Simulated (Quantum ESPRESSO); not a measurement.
MoSe: zone-centre phonons under several settings

```
CELL_PARAMETERS angstrom
3.47067 0.00000 0.00000
-1.73533 3.00569 0.00000
0.00000 0.00000 4.37280
ATOMIC_POSITIONS crystal
Mo 0.66667 0.33333 0.02544
Se 0.33333 0.66667 0.11843
```

The cell was built by a generator and needn't be a form met in nature.

All runs used Quantum ESPRESSO 7.5; potentials PseudoDojo 0.4.1 SR LDA standard; given cell; no spin polarisation; cutoff 1170 eV; occupations fermi-dirac, width 0.05 eV.

```tsv
level	k mesh (s: shifted)	pressure (GPa)	lowest optical mode without the field (cm⁻¹)	highest optical mode without the field (cm⁻¹)
LDA	4 × 4 × 2s	65.2	356i	570
LDA	4 × 4 × 4s	64.7	301i	591
LDA	6 × 6 × 4s	?	?	?
LDA	8 × 8 × 6s	62.4	370i	608
```

Problem. What stands in the row left open?

Solution. Pressure 62.8 GPa; lowest optical mode without the field 293i cm⁻¹; highest optical mode without the field 603 cm⁻¹.

Values marked i are imaginary: the cell is unstable against those modes at that level, or the meshes are too thin.

Caveats: some runs use coarse meshes; the atoms weren't relaxed first, which shifts the frequencies; the mesh is thin for the phonons of a metal; some modes are imaginary; the cell is more than 3 GPa from zero pressure, which shifts response properties; the pressure on the cell as given is tens of GPa.

For the row left open. Caveat: the atoms weren't relaxed first, which shifts the frequencies; the k mesh is coarse; the mesh is thin for the phonons of a metal; some modes are imaginary; the cell is more than 3 GPa from zero pressure, which shifts response properties; the pressure on the cell as given is tens of GPa.

Timing: 4 timed runs behind this (LDA phonon) took 2.3 to 20 min of wall time each, on one thread of Arm Neoverse V2. The hosts were shared with other jobs.
